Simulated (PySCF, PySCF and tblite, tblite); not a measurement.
# C₇H₁₃F: a path driven as ring inversion, and NMR exchange

Aim: the barrier and rate of ring inversion in C₇H₁₃F (`C[C@@H]1CCC[C@H](F)C1`), and what it does to NMR lines.

Computed with tblite 0.8.0 (tight binding) and PySCF 2.14.0 (DFT, with response routines of our own); each step states its level. Atoms count from 0 throughout.

### 1 The molecule as given

21 atoms, charge 0, multiplicity 1; geometry from: force field or distance geometry start.

Bonds of the start (Å): C0–C1 1.54, C0–H10 1.09, C0–H8 1.09, C0–H9 1.10, C1–C2 1.53, C1–C7 1.53, C1–H11 1.09, C2–C3 1.54, C2–H12 1.09, C2–H13 1.09, C3–C4 1.54, C3–H14 1.09, C3–H15 1.10, C4–C5 1.52, C4–H16 1.09, C4–H17 1.10, C5–C7 1.54, C5–F6 1.35, C5–H18 1.09, C7–H19 1.10, C7–H20 1.09.

### 2 GFN2-xTB relaxation, start minimum

The job: settings as JSON, then the geometry in Å.

```
{"job": {"xc": "GFN2-xTB", "basis": "xTB", "kind": "relax"}, "charge": 0, "multiplicity": 1}
C      2.431300    -0.250900     0.079500
C      0.959900    -0.115600    -0.366300
C      0.403400     1.242900     0.053300
C     -1.082400     1.386400    -0.331500
C     -1.911500     0.235500     0.261900
C     -1.353000    -1.119500    -0.150800
F     -2.054800    -2.086700     0.487200
C      0.127600    -1.253700     0.234300
H      3.037100     0.542600    -0.363000
H      2.515900    -0.181600     1.173600
H      2.837300    -1.210800    -0.239600
H      0.929200    -0.198500    -1.450000
H      0.957700     2.049700    -0.426000
H      0.509700     1.388800     1.129800
H     -1.185300     1.395800    -1.413300
H     -1.471800     2.338300     0.053000
H     -1.937000     0.313900     1.352100
H     -2.952000     0.312800    -0.080500
H     -1.477100    -1.272900    -1.219000
H      0.217300    -1.276500     1.330000
H      0.489500    -2.222900    -0.115000
```

Command:

```bash
$ OMP_NUM_THREADS=1 python ens_run.py task.json out
```

One launch serves the whole session.

Output:

```text
step      E/eV     max force
  0    -717.82089    1.200
  1    -717.85991    0.208
  2    -717.86455    0.161
  3    -717.86707    0.133
  4    -717.86946    0.103
  5    -717.87142    0.086
  6    -717.87277    0.089
  7    -717.87379    0.088
  8    -717.87478    0.079
  9    -717.87580    0.089
 10    -717.87686    0.093
 11    -717.87798    0.083
 12    -717.87909    0.088
 13    -717.87999    0.066
 14    -717.88053    0.055
 15    -717.88083    0.033
 16    -717.88108    0.038
 17    -717.88136    0.033
 18    -717.88161    0.041
 19    -717.88183    0.041
 20    -717.88201    0.037
 21    -717.88217    0.034
 22    -717.88232    0.026
 23    -717.88244    0.023
 24    -717.88255    0.020
 25    -717.88264    0.024
 26    -717.88272    0.018
 27    -717.88276    0.011
 28    -717.88278    0.010
 29    -717.88280    0.012
 30    -717.88282    0.013
 31    -717.88285    0.010
 32    -717.88286    0.007
 33    -717.88287    0.008
 34    -717.88288    0.008
 35    -717.88289    0.007
 36    -717.88289    0.005
 37    -717.88290    0.005
 38    -717.88290    0.005
 39    -717.88291    0.005
 40    -717.88291    0.003
```

Relaxing gained 0.062 eV and moved the atoms by 0.05 Å on average (rms).

### 3 Relaxed scan, ring torsion 5 driven

The job: settings as JSON, then the geometry in Å.

```
{"job": {"xc": "GFN2-xTB", "basis": "xTB", "coordinate": [["t", [5, 7, 1, 2], 1.0]], "kind": "drive"}, "charge": 0, "multiplicity": 1}
C      2.421323    -0.248586     0.063741
C      0.960283    -0.114339    -0.355510
C      0.389502     1.239412     0.071099
C     -1.075790     1.370443    -0.335221
C     -1.904441     0.245436     0.276447
C     -1.338113    -1.099937    -0.157183
F     -2.075842    -2.118542     0.427029
C      0.122252    -1.240759     0.251172
H      3.020171     0.542604    -0.381223
H      2.513371    -0.180977     1.145615
H      2.825360    -1.206308    -0.255641
H      0.900443    -0.187377    -1.447724
H      0.971328     2.042580    -0.385322
H      0.475582     1.339451     1.155403
H     -1.156404     1.328372    -1.424127
H     -1.468492     2.334676    -0.007963
H     -1.870057     0.303996     1.366405
H     -2.948200     0.321249    -0.033355
H     -1.453943    -1.237580    -1.240834
H      0.185035    -1.203967     1.341034
H      0.497712    -2.212906    -0.074312
```

Output:

```text
point  coordinate     E/eV
  0     43.500     -717.83090
  1     29.600     -717.71525
  2     15.300     -717.58133
  3      0.600     -717.47719
  4    -14.300     -717.45024
  5    -28.500     -717.62262
  6    -41.800     -717.61024
  7    -56.700     -717.61332
```

The highest point is number 4, 8.8 kcal/mol above the first.

### 4 Relaxed scan, ring torsion 2 driven

The job: settings as JSON, then the geometry in Å.

```
{"job": {"xc": "GFN2-xTB", "basis": "xTB", "coordinate": [["t", [2, 3, 4, 5], 1.0]], "kind": "drive"}, "charge": 0, "multiplicity": 1}
C      1.808385    -0.307882     0.884147
C      1.111257    -0.050638    -0.451278
C      0.442777     1.340647    -0.489365
C     -1.084519     1.271174    -0.453132
C     -1.545568     0.252899     0.581884
C     -1.117030    -1.156252     0.167301
F     -0.832871    -1.895123     1.307256
C      0.096876    -1.155550    -0.762651
H      2.559331     0.456968     1.072091
H      1.100807    -0.307234     1.707530
H      2.304427    -1.276126     0.869068
H      1.879794    -0.091018    -1.231569
H      0.749627     1.879005    -1.387775
H      0.787372     1.920474     0.368684
H     -1.477188     0.993330    -1.433387
H     -1.485879     2.255525    -0.206431
H     -1.088247     0.484900     1.545312
H     -2.628235     0.294222     0.710332
H     -1.943318    -1.697023    -0.313366
H      0.582468    -2.130436    -0.688420
H     -0.258763    -1.038871    -1.787599
```

Output:

```text
point  coordinate     E/eV
  0    -52.600     -717.57137
  1    -39.200     -717.47360
  2    -25.100     -717.41539
  3    -11.000     -717.55224
  4      3.000     -717.59646
  5     16.800     -717.63283
  6     30.300     -717.66218
  7     43.500     -717.65553
  8     57.400     -717.63956
```

The highest point is number 2, 3.6 kcal/mol above the first.

### 5 Relaxed scan, ring torsion 5 driven

The job: settings as JSON, then the geometry in Å.

```
{"job": {"xc": "GFN2-xTB", "basis": "xTB", "coordinate": [["t", [5, 7, 1, 2], 1.0]], "kind": "drive"}, "charge": 0, "multiplicity": 1}
C      2.412381     0.066308    -0.123585
C      0.909618     0.026993    -0.384580
C      0.239613     1.330798     0.079599
C     -1.230885     1.121528     0.460422
C     -1.857352     0.029581    -0.399120
C     -1.195004    -1.320339    -0.117240
F     -1.892881    -1.962978     0.896701
C      0.263399    -1.167491     0.316472
H      2.856851     0.935552    -0.602943
H      2.612093     0.122104     0.944367
H      2.894295    -0.826148    -0.516362
H      0.753967    -0.091871    -1.462632
H      0.313445     2.071146    -0.719103
H      0.778149     1.727538     0.942238
H     -1.782150     2.054994     0.338756
H     -1.311712     0.827564     1.508070
H     -2.923990    -0.060358    -0.187783
H     -1.740719     0.276664    -1.455148
H     -1.287517    -1.982392    -0.987827
H      0.289211    -1.015259     1.396953
H      0.814389    -2.083403     0.097875
```

Output:

```text
point  coordinate     E/eV
  0     52.600     -717.64049
  1     39.200     -717.56094
  2     25.400     -717.47964
  3     11.300     -717.43235
  4     -3.000     -717.47740
  5    -17.000     -717.56695
  6    -30.700     -717.68098
  7    -43.700     -717.76419
  8    -56.100     -717.76150
```

The highest point is number 3, 4.8 kcal/mol above the first.

### 6 Nudged elastic band, leg 1

The job: settings as JSON, then the geometry in Å.

```
{"job": {"xc": "GFN2-xTB", "basis": "xTB", "kind": "neb"}, "charge": 0, "multiplicity": 1}
C      2.421323    -0.248586     0.063741
C      0.960283    -0.114339    -0.355510
C      0.389502     1.239412     0.071099
C     -1.075790     1.370443    -0.335221
C     -1.904441     0.245436     0.276447
C     -1.338113    -1.099937    -0.157183
F     -2.075842    -2.118542     0.427029
C      0.122252    -1.240759     0.251172
H      3.020171     0.542604    -0.381223
H      2.513371    -0.180977     1.145615
H      2.825360    -1.206308    -0.255641
H      0.900443    -0.187377    -1.447724
H      0.971328     2.042580    -0.385322
H      0.475582     1.339451     1.155403
H     -1.156404     1.328372    -1.424127
H     -1.468492     2.334676    -0.007963
H     -1.870057     0.303996     1.366405
H     -2.948200     0.321249    -0.033355
H     -1.453943    -1.237580    -1.240834
H      0.185035    -1.203967     1.341034
H      0.497712    -2.212906    -0.074312
```

Output:

```text
image   E - E0 / eV
  0       0.0000
  1       0.1130
  2       0.3268
  3       0.4345
  4       0.3825
  5       0.2848
  6       0.2314
```

The highest point is number 3, 10.0 kcal/mol above the first.

### 7 Saddle search, leg 1

The job: settings as JSON, then the geometry in Å.

```
{"job": {"xc": "GFN2-xTB", "basis": "xTB", "kind": "saddle"}, "charge": 0, "multiplicity": 1}
C      2.183744    -0.245138     0.584473
C      1.062929    -0.066775    -0.441614
C      0.406511     1.311168    -0.238806
C     -1.095886     1.302436    -0.479094
C     -1.726477     0.309273     0.483905
C     -1.345594    -1.103185     0.065306
F     -1.574945    -1.955394     1.139758
C      0.108129    -1.286509    -0.403814
H      2.889294     0.580611     0.522885
H      1.773136    -0.274295     1.591876
H      2.726939    -1.170368     0.406719
H      1.525662    -0.069560    -1.434222
H      0.885900     2.035565    -0.900084
H      0.579528     1.645620     0.786371
H     -1.320547     1.014967    -1.507875
H     -1.500371     2.301677    -0.308620
H     -1.356368     0.489934     1.495437
H     -2.813948     0.400936     0.502257
H     -2.032115    -1.455155    -0.716310
H      0.546037    -2.039223     0.253556
H      0.078441    -1.726586    -1.402103
```

Output:

```text
step      E/eV     max force
  0    -717.44842   0.0257
  1    -717.45123   0.0445
  2    -717.45344   0.0729
  3    -717.45635   0.0696
  4    -717.45932   0.0814
  5    -717.46224   0.1471
  6    -717.46138   0.0106
  7    -717.46339   0.0276
  8    -717.46219   0.0081
  9    -717.46334   0.0120
 10    -717.46452   0.0128
 11    -717.46573   0.0092
 12    -717.46745   0.0176
 13    -717.46922   0.0193
 14    -717.47102   0.0193
 15    -717.47353   0.0298
 16    -717.47609   0.0199
 17    -717.47939   0.0559
 18    -717.47750   0.0107
 19    -717.47941   0.0206
 20    -717.48128   0.0233
 21    -717.48309   0.0145
 22    -717.48539   0.0372
 23    -717.48406   0.0085
 24    -717.48536   0.0152
 25    -717.48660   0.0158
 26    -717.48777   0.0100
 27    -717.48926   0.0248
 28    -717.49060   0.0279
 29    -717.49178   0.0279
 30    -717.49309   0.0438
 31    -717.49424   0.0274
 32    -717.49488   0.0834
 33    -717.49473   0.0082
 34    -717.49520   0.0266
 35    -717.49496   0.0045
 36    -717.49522   0.0051
 37    -717.49544   0.0094
 38    -717.49561   0.0094
 39    -717.49577   0.0152
 40    -717.49585   0.0106
 41    -717.49588   0.0022
lowest wavenumbers (cm-1): -114.0 34.9 227.9 260.3 299.3 362.0
```

Hardware: 1 thread of Arm Neoverse N1, shared host.

Point group C1; 1 imaginary mode, 114i cm⁻¹, carried by F6, C7, C4. It was not shown to link both ends.

### 8 Nudged elastic band, leg 3

The job: settings as JSON, then the geometry in Å.

```
{"job": {"xc": "GFN2-xTB", "basis": "xTB", "kind": "neb"}, "charge": 0, "multiplicity": 1}
C      1.808385    -0.307882     0.884147
C      1.111257    -0.050638    -0.451278
C      0.442777     1.340647    -0.489365
C     -1.084519     1.271174    -0.453132
C     -1.545568     0.252899     0.581884
C     -1.117030    -1.156252     0.167301
F     -0.832871    -1.895123     1.307256
C      0.096876    -1.155550    -0.762651
H      2.559331     0.456968     1.072091
H      1.100807    -0.307234     1.707530
H      2.304427    -1.276126     0.869068
H      1.879794    -0.091018    -1.231569
H      0.749627     1.879005    -1.387775
H      0.787372     1.920474     0.368684
H     -1.477188     0.993330    -1.433387
H     -1.485879     2.255525    -0.206431
H     -1.088247     0.484900     1.545312
H     -2.628235     0.294222     0.710332
H     -1.943318    -1.697023    -0.313366
H      0.582468    -2.130436    -0.688420
H     -0.258763    -1.038871    -1.787599
```

Output:

```text
image   E - E0 / eV
  0       0.0000
  1       0.0853
  2       0.1692
  3       0.0893
  4       0.0197
  5       0.0057
  6      -0.0497
```

The highest point is number 2, 3.9 kcal/mol above the first.

### 9 Saddle search, leg 3

The job: settings as JSON, then the geometry in Å.

```
{"job": {"xc": "GFN2-xTB", "basis": "xTB", "kind": "saddle"}, "charge": 0, "multiplicity": 1}
C      1.665781    -0.112265     0.993365
C      1.141196    -0.077002    -0.438794
C      0.415426     1.221340    -0.794160
C     -0.946588     1.394800    -0.101229
C     -1.518092     0.142945     0.578960
C     -1.122833    -1.211021    -0.020609
F     -1.060616    -2.117171     1.034803
C      0.212703    -1.245686    -0.766845
H      2.357351     0.711293     1.158365
H      0.866928    -0.039012     1.721704
H      2.196352    -1.045184     1.170762
H      2.010722    -0.156946    -1.103367
H      0.264232     1.223374    -1.876206
H      1.056721     2.072081    -0.558563
H     -1.664030     1.760864    -0.838241
H     -0.865370     2.166159     0.666143
H     -1.197879     0.120781     1.622011
H     -2.607281     0.218815     0.592194
H     -1.917409    -1.603381    -0.668308
H      0.701304    -2.193446    -0.531936
H      0.011380    -1.231339    -1.840051
```

Output:

```text
step      E/eV     max force
  0    -717.44651   0.0356
  1    -717.44987   0.0836
  2    -717.44790   0.0311
  3    -717.45022   0.0465
  4    -717.45300   0.0656
  5    -717.45635   0.0690
  6    -717.46072   0.0397
  7    -717.46645   0.1012
  8    -717.46306   0.0298
  9    -717.46643   0.0425
 10    -717.47150   0.0354
 11    -717.47831   0.0381
 12    -717.48399   0.0755
 13    -717.48091   0.0232
 14    -717.48459   0.0242
 15    -717.48764   0.0247
 16    -717.48963   0.0126
 17    -717.49160   0.0228
 18    -717.49272   0.0220
 19    -717.49299   0.0090
 20    -717.49301   0.0024
lowest wavenumbers (cm-1): -95.4 96.9 118.5 238.7 318.7 337.6
```

Hardware: 1 thread of Arm Neoverse N1, shared host.

Point group C1; 1 imaginary mode, 95i cm⁻¹, carried by F6, C3, C2, C0. It was not shown to link both ends.

### 10 Nudged elastic band, leg 5

The job: settings as JSON, then the geometry in Å.

```
{"job": {"xc": "GFN2-xTB", "basis": "xTB", "kind": "neb"}, "charge": 0, "multiplicity": 1}
C      2.412381     0.066308    -0.123585
C      0.909618     0.026993    -0.384580
C      0.239613     1.330798     0.079599
C     -1.230885     1.121528     0.460422
C     -1.857352     0.029581    -0.399120
C     -1.195004    -1.320339    -0.117240
F     -1.892881    -1.962978     0.896701
C      0.263399    -1.167491     0.316472
H      2.856851     0.935552    -0.602943
H      2.612093     0.122104     0.944367
H      2.894295    -0.826148    -0.516362
H      0.753967    -0.091871    -1.462632
H      0.313445     2.071146    -0.719103
H      0.778149     1.727538     0.942238
H     -1.782150     2.054994     0.338756
H     -1.311712     0.827564     1.508070
H     -2.923990    -0.060358    -0.187783
H     -1.740719     0.276664    -1.455148
H     -1.287517    -1.982392    -0.987827
H      0.289211    -1.015259     1.396953
H      0.814389    -2.083403     0.097875
```

Output:

```text
image   E - E0 / eV
  0       0.0000
  1       0.0789
  2       0.2059
  3       0.2362
  4       0.1636
  5       0.0011
  6      -0.0994
```

Hardware: 1 thread of Arm Neoverse N1, shared host.

The highest point is number 3, 5.4 kcal/mol above the first.

### 11 Saddle search, leg 5

The job: settings as JSON, then the geometry in Å.

```
{"job": {"xc": "GFN2-xTB", "basis": "xTB", "kind": "saddle"}, "charge": 0, "multiplicity": 1}
C      2.279497     0.092852     0.382867
C      1.019673     0.058601    -0.483318
C      0.192633     1.345626    -0.266369
C     -1.139822     1.139888     0.440595
C     -1.909226     0.026006    -0.255438
C     -1.211355    -1.289231     0.042734
F     -1.400324    -1.567980     1.393567
C      0.292491    -1.290836    -0.251879
H      2.865635     0.984919     0.170817
H      2.012822     0.095381     1.437234
H      2.903823    -0.776363     0.184204
H      1.347338     0.066781    -1.528247
H     -0.011069     1.801899    -1.237753
H      0.792687     2.058065     0.302617
H     -1.708273     2.071004     0.416530
H     -0.987146     0.865268     1.485350
H     -2.936139    -0.030852     0.107317
H     -1.926174     0.189221    -1.334331
H     -1.699702    -2.123464    -0.477447
H      0.760248    -1.795539     0.596287
H      0.462384    -1.921243    -1.125335
```

Output:

```text
step      E/eV     max force
  0    -717.44235   0.0249
  1    -717.44637   0.0765
  2    -717.44348   0.0186
  3    -717.44621   0.0392
  4    -717.44887   0.0371
  5    -717.45158   0.0526
  6    -717.45401   0.0241
  7    -717.45575   0.0765
  8    -717.45501   0.0091
  9    -717.45609   0.0236
 10    -717.45697   0.0258
 11    -717.45771   0.0122
 12    -717.45824   0.0405
 13    -717.45803   0.0041
 14    -717.45835   0.0127
 15    -717.45856   0.0146
 16    -717.45866   0.0062
 17    -717.45866   0.0010
lowest wavenumbers (cm-1): -122.3 41.3 243.5 264.2 335.3 343.4
```

Hardware: 1 thread of Arm Neoverse N1, shared host.

Point group C1; 1 imaginary mode, 122i cm⁻¹, carried by C7, F6, C0, H20. It was not shown to link both ends.

### 12 Shieldings, start: PBE/pcSseg-1

The job: settings as JSON, then the geometry in Å.

```
{"job": {"kind": "nmr", "xc": "PBE", "basis": "pcSseg-1", "pop": false}, "charge": 0, "multiplicity": 1}
C      2.421323    -0.248586     0.063741
C      0.960283    -0.114339    -0.355510
C      0.389502     1.239412     0.071099
C     -1.075790     1.370443    -0.335221
C     -1.904441     0.245436     0.276447
C     -1.338113    -1.099937    -0.157183
F     -2.075842    -2.118542     0.427029
C      0.122252    -1.240759     0.251172
H      3.020171     0.542604    -0.381223
H      2.513371    -0.180977     1.145615
H      2.825360    -1.206308    -0.255641
H      0.900443    -0.187377    -1.447724
H      0.971328     2.042580    -0.385322
H      0.475582     1.339451     1.155403
H     -1.156404     1.328372    -1.424127
H     -1.468492     2.334676    -0.007963
H     -1.870057     0.303996     1.366405
H     -2.948200     0.321249    -0.033355
H     -1.453943    -1.237580    -1.240834
H      0.185035    -1.203967     1.341034
H      0.497712    -2.212906    -0.074312
```

Output:

```text
coarse grid: 16752 points
cycle   1  E = -373.6962301977  dE =  5.956e-01  |g| = 7.446e-01  |ddm| = 3.974e+00
cycle   2  E = -373.5128986923  dE =  1.833e-01  |g| = 1.180e+00  |ddm| = 1.856e+00
cycle   3  E = -373.8283289304  dE = -3.154e-01  |g| = 8.795e-02  |ddm| = 1.197e+00
cycle   4  E = -373.8297200562  dE = -1.391e-03  |g| = 3.705e-02  |ddm| = 1.129e-01
cycle   5  E = -373.8299960930  dE = -2.760e-04  |g| = 1.037e-02  |ddm| = 3.383e-02
cycle   6  E = -373.8300145700  dE = -1.848e-05  |g| = 4.265e-03  |ddm| = 1.335e-02
cycle   7  E = -373.8300178625  dE = -3.293e-06  |g| = 9.095e-04  |ddm| = 4.478e-03
final grid: 159896 points
cycle   8  E = -373.9090340004  dE = -9.133e-05  |g| = 1.757e-02  |ddm| = 5.832e-02
cycle   9  E = -373.9088877714  dE =  1.462e-04  |g| = 3.098e-02  |ddm| = 4.081e-02
cycle  10  E = -373.9091078631  dE = -2.201e-04  |g| = 3.716e-03  |ddm| = 2.845e-02
cycle  11  E = -373.9091101656  dE = -2.302e-06  |g| = 7.440e-04  |ddm| = 4.113e-03
cycle  12  E = -373.9091102662  dE = -1.006e-07  |g| = 1.124e-04  |ddm| = 7.400e-04
cycle  13  E = -373.9091102683  dE = -2.144e-09  |g| = 5.523e-05  |ddm| = 1.383e-04
cycle  14  E = -373.9091102690  dE = -6.852e-10  |g| = 9.551e-06  |ddm| = 5.142e-05
converged SCF energy = -373.9091102690

GIAO shielding tensors (ppm)
atom      isotropic    diamagn.    paramagn.     s11        s22        s33       span
  0 C      157.036     245.348     -88.313    139.282    146.391    185.434     46.152
  1 C      144.815     248.147    -103.332    137.180    143.836    153.429     16.250
  2 C      142.743     248.464    -105.720    131.392    142.369    154.469     23.077
  3 C      153.267     248.338     -95.071    145.427    149.811    164.562     19.134
  4 C      143.505     248.780    -105.275    134.047    144.233    152.235     18.188
  5 C       83.191     244.579    -161.388     45.445     65.306    138.821     93.376
  6 F      351.985     470.355    -118.369    332.768    345.056    378.131     45.363
  7 C      134.477     248.782    -114.306    116.905    132.057    154.467     37.562
  8 H       30.436      29.085       1.351     26.172     28.020     37.115     10.943
  9 H       30.881      29.949       0.932     27.493     29.083     36.067      8.573
 10 H       30.511      29.024       1.487     26.244     28.069     37.222     10.978
 11 H       30.330      33.270      -2.940     26.888     29.508     34.594      7.707
 12 H       29.974      31.529      -1.555     25.306     29.289     35.329     10.023
 13 H       30.920      32.518      -1.598     27.359     30.155     35.246      7.887
 14 H       30.315      31.267      -0.952     26.500     28.497     35.946      9.446
 15 H       29.699      29.350       0.349     24.440     27.870     36.786     12.347
 16 H       30.322      30.983      -0.661     27.730     28.421     34.816      7.086
 17 H       29.423      29.029       0.394     25.355     27.740     35.174      9.818
 18 H       26.867      30.865      -3.997     23.596     27.771     29.234      5.638
 19 H       30.607      32.284      -1.677     27.966     30.045     33.810      5.844
 20 H       29.442      31.294      -1.852     25.399     29.009     33.918      8.519
```

It took 77 s on 1 thread of Arm Neoverse N1, shared host; peak memory 0.74 GiB.

In short: HOMO -6.95 eV, LUMO 0.54 eV; dipole 1.94 D.

[end of part 1 of 4]
